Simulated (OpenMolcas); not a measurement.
**C7H16 (2-methylhexane), step by step**

Wanted: the energy (singlet C7H16, HF/ANO-S-MB), then a single-point energy (singlet C7H16, CASSCF(4,4)/ANO-S-VDZ), then a single-point energy (singlet C7H16, CASPT2(4,4)/ANO-S-VDZ), then a single-point energy (doublet [C7H16]+, CASPT2(3,4)/ANO-S-VDZ) of C7H16. 

The calculation is run with OpenMolcas 26.06.

### 1 Starting point

C7H16 has 23 atoms, charge 0, and is taken as a singlet. As SMILES, `CCCCC(C)C`. The coordinates come from a PBE0-D4/def2-TZVP relaxation. This is one conformer, not always the lowest.

Some bond lengths: C1–C2 1.519 Å, C2–C3 1.520 Å, C3–C4 1.520 Å, C4–C5 1.526 Å, C5–C6 1.522 Å, C5–C7 1.522 Å, C1–H8 1.094 Å, C1–H9 1.094 Å, C1–H10 1.092 Å, C2–H11 1.096 Å, C2–H12 1.096 Å, C3–H13 1.098 Å, C3–H14 1.096 Å, C4–H15 1.097 Å, C4–H16 1.099 Å, C5–H17 1.099 Å. Some angles: C1–C2–C3 113.0°, C2–C3–C4 113.1°, C3–C4–C5 115.2°, C4–C5–C6 112.3°, C4–C5–C7 110.4°, C6–C5–C7 110.4°, C1–C2–H11 109.6°, C1–C2–H12 109.7°, C3–C2–H11 109.1°, C3–C2–H12 109.2°.

### 2 The energy at HF/ANO-S-MB (run 1)

Contents of geom.xyz:

```xyz
23

C     -3.377400     0.107900    -0.769600
C     -2.147700    -0.662700    -0.322100
C     -0.925900     0.222300    -0.135800
C      0.305500    -0.549300     0.308300
C      1.534700     0.304700     0.607100
C      2.032300     1.050900    -0.623000
C      2.646200    -0.552600     1.194600
H     -3.648400     0.875300    -0.038900
H     -3.200300     0.612000    -1.724000
H     -4.241100    -0.548900    -0.896700
H     -1.916200    -1.444800    -1.054600
H     -2.361400    -1.184600     0.618000
H     -1.152900     1.000700     0.604300
H     -0.723600     0.748000    -1.075600
H      0.053900    -1.124800     1.207800
H      0.567900    -1.290500    -0.458900
H      1.245700     1.049100     1.361700
H      2.923200     1.639600    -0.389500
H      2.299900     0.346300    -1.417600
H      1.280800     1.734700    -1.022300
H      2.966700    -1.314300     0.476300
H      3.521800     0.049600     1.450400
H      2.316100    -1.068800     2.100000
```

Contents of step1.input:

```
>>> EXPORT MOLCAS_PRINT=2

&GATEWAY
 Coord
 geom.xyz
 Basis
 ANO-S-MB
 Group
 NoSym

&SEWARD

&SCF
 PrOrbitals
 0
```

Command:

```sh
export MOLCAS_MEM=1860
pymolcas step1.input > step1.log
```

The program printed:

```text
--- Start Module: gateway ---
[...]
--- Stop Module: gateway /rc=_RC_ALL_IS_WELL_ ---
--- Start Module: seward ---
[...]
      Basis functions           51
--- Stop Module: seward /rc=_RC_ALL_IS_WELL_ ---
[...]
--- Start Module: scf ---
[...]
       Convergence after   8 Iterations
[...]
::    Total SCF energy                               -273.8080693596
[...]
      Total spin, S                                     0.0000000000
[...]
      Total electronic charge=   58.000000
      Total            charge=   -0.000000
[...]
      Dipole Moment (debye):
      Origin of the operator (angstrom)=    0.0074   -0.0087    0.0285
                   X= -1.6265E-02               Y= -2.6830E-02               Z=  6.7218E-02           Total=  7.4180E-02
      Quadrupole Moment (debye*angstrom):
[...]
--- Stop Module: scf /rc=_RC_ALL_IS_WELL_ ---
[...]
```

It took 9 s on 1 thread of Arm Neoverse N1, shared host; peak memory 0.38 GiB.

### 3 A single-point energy at CASSCF(4,4)/ANO-S-VDZ (RICD fitting) (run 2)

geom.xyz is that of step 2.

Contents of step2.inp:

```
&GATEWAY
  Coord = geom.xyz
  Basis = ANO-S-MB
  Group = NoSym

&SEWARD

&RASSCF
  FileOrb = $CurrDir/step1.ScfOrb
  Spin = 1
  Nactel = 4 0 0
  Inactive = 27
  Ras2 = 4
  OrbListing = Nothing
>>> COPY $Project.RunFile RUNFIL1
>>> COPY $Project.RasOrb INPORB

&GATEWAY
  Coord = geom.xyz
  Basis = ANO-S-VDZ
  Group = NoSym
  RICD

&SEWARD
>>> COPY $Project.RunFile RUNFIL2

&EXPBAS

&RASSCF
  FileOrb = $Project.ExpOrb
  Spin = 1
  Nactel = 4 0 0
  Inactive = 27
  Ras2 = 4
  OrbListing = Nothing
  OrbAppear = Compact
```

Command:

```sh
export MOLCAS_MEM=1860
pymolcas step2.inp > step2.log
```

The program printed:

```text
--- Start Module: gateway ---
[...]
--- Stop Module: gateway /rc=_RC_ALL_IS_WELL_ ---
[...]
      Basis functions           51
[...]
      Number of active orbitals                  4
[...]
      Spin quantum number                      0.0
[...]
      Active orbitals                            4
[...]
      Number of CSFs                            20
[...]
      Number of root(s) required                 1
[...]
      Convergence after 23 iterations
[...]
      printout of CI-coefficients larger than  0.05 for root  1
      energy=    -273.836022
      conf/sym  1111     Coeff  Weight
             1  2200  -0.99133 0.98274
             8  2002   0.05839 0.00341
            10  udud  -0.05910 0.00349
            12  0220   0.05263 0.00277
      Natural orbitals and occupation numbers for root  1
      sym 1:   1.984412   1.980914   0.017873   0.016802
      ************************************************************************************************************************
      *                                                    Final results                                                     *
[...]
::    RASSCF root number  1 Total energy:   -273.83602226
[...]
      Basis functions           95
[...]
--- Start Module: expbas ---
[...]
--- Stop Module: expbas /rc=_RC_ALL_IS_WELL_ ---
[...]
      Convergence after 10 iterations
[...]
      Natural orbitals and occupation numbers for root  1
      sym 1:   1.982802   1.980172   0.019182   0.017844
      ************************************************************************************************************************
      *                                                    Final results                                                     *
[...]
::    RASSCF root number  1 Total energy:   -274.33879488
[...]
      Total electronic charge=   58.000000
      Total            charge=   -0.000000
[...]
```

It took 18 s on 1 thread of Arm Neoverse N1, shared host; peak memory 0.38 GiB.

Run 3 isn't shown in full; the table further down has it.

### 4 The doublet cation: the energy at CASPT2(3,4)/ANO-S-VDZ (RICD fitting, ipea shift 0.25 Eh, pt2 variant SS) (run 4)

Contents of step4.inp:

```
&GATEWAY
 COORD
 23
 angstrom
 C       -3.377400       0.107900      -0.769600
 C       -2.147700      -0.662700      -0.322100
 C       -0.925900       0.222300      -0.135800
 C        0.305500      -0.549300       0.308300
 C        1.534700       0.304700       0.607100
 C        2.032300       1.050900      -0.623000
 C        2.646200      -0.552600       1.194600
 H       -3.648400       0.875300      -0.038900
 H       -3.200300       0.612000      -1.724000
 H       -4.241100      -0.548900      -0.896700
 H       -1.916200      -1.444800      -1.054600
 H       -2.361400      -1.184600       0.618000
 H       -1.152900       1.000700       0.604300
 H       -0.723600       0.748000      -1.075600
 H        0.053900      -1.124800       1.207800
 H        0.567900      -1.290500      -0.458900
 H        1.245700       1.049100       1.361700
 H        2.923200       1.639600      -0.389500
 H        2.299900       0.346300      -1.417600
 H        1.280800       1.734700      -1.022300
 H        2.966700      -1.314300       0.476300
 H        3.521800       0.049600       1.450400
 H        2.316100      -1.068800       2.100000
 BASIS=ANO-S-VDZ
 GROUP=NoSym
 RICD

&SEWARD

&RASSCF
 FILEORB=$CurrDir/step2.RasOrb
 SPIN=2
 NACTEL=3 0 0
 INACTIVE=27
 RAS2=4
 ORBLISTING=Nothing
 ORBAPPEAR=Compact

&CASPT2
 IMAGINARY=0.2
```

Command:

```sh
export MOLCAS_MEM=1860
pymolcas step4.inp > step4.log
```

The program printed:

```text
--- Start Module: gateway ---
[...]
--- Stop Module: gateway /rc=_RC_ALL_IS_WELL_ ---
[...]
      Basis functions           95
[...]
--- Start Module: rasscf ---
[...]
      Number of active orbitals                  4
[...]
      Spin quantum number                      0.5
[...]
      Active orbitals                            4
[...]
      Number of CSFs                            20
[...]
      Number of root(s) required                 1
[...]
      Convergence after 40 iterations
[...]
      printout of CI-coefficients larger than  0.05 for root  1
      energy=    -273.926765
      conf/sym  1111     Coeff  Weight
             1  2u00  -0.99433 0.98869
            15  0u20  -0.07883 0.00621
      Natural orbitals and occupation numbers for root  1
      sym 1:   1.981333   0.998538   0.016626   0.003503
      ************************************************************************************************************************
      *                                                    Final results                                                     *
[...]
::    RASSCF root number  1 Total energy:   -273.92676538
[...]
      Total electronic charge=   57.000000
      Total            charge=    1.000000
[...]
      Dipole Moment (debye):
      Origin of the operator (angstrom)=    0.0074   -0.0087    0.0285
                   X=  2.4611E+00               Y= -2.5037E-01               Z=  1.1110E+00           Total=  2.7118E+00
      Center of Charge (angstrom)
[...]
--- Stop Module: rasscf /rc=_RC_ALL_IS_WELL_ ---
[...]
--- Start Module: caspt2 ---
[...]
      E2 (Variational):          -0.5725073493
      Total energy:            -274.4992727341
[...]
      Reference weight:           0.81237
[...]
::    CASPT2 Root  1     Total energy:   -274.49927273
[...]
--- Stop Module: caspt2 /rc=_RC_ALL_IS_WELL_ ---
[...]
```

It took 22 s on 1 thread of Arm Neoverse N1, shared host; peak memory 0.082 GiB.

### 5 The series

```
run                                                                     level  integral approximation      active rule  partner  energy (Eh)  dipole moment (D) of the reference  wall time
  1                                                               HF/ANO-S-MB                    none                –     base  -273.808069                                0.07        9 s
  2                                      CASSCF(4,4)/ANO-S-VDZ (RICD fitting)                    RICD  frontier window     base  -274.338795                                0.09       18 s
  3  CASPT2(4,4)/ANO-S-VDZ (RICD fitting, ipea shift 0.25 Eh, pt2 variant SS)                    RICD  frontier window     base  -274.896266                                0.09       10 s
  4  CASPT2(3,4)/ANO-S-VDZ (RICD fitting, ipea shift 0.25 Eh, pt2 variant SS)                    RICD  frontier window   cation  -274.499273                                   –       22 s
```

### 6 Outcome

| quantity | value |
| --- | --- |
| doublet cation: total energy | -274.49927 Eh |
| vertical ionisation energy (to the doublet cation) | 10.803 eV |

What this shows: The vertical ionisation energy comes to 10.80 eV (1042 kJ/mol). In run 1 the basis is minimal, so the values are rough. All runs together took 59 s, the longest 22 s.
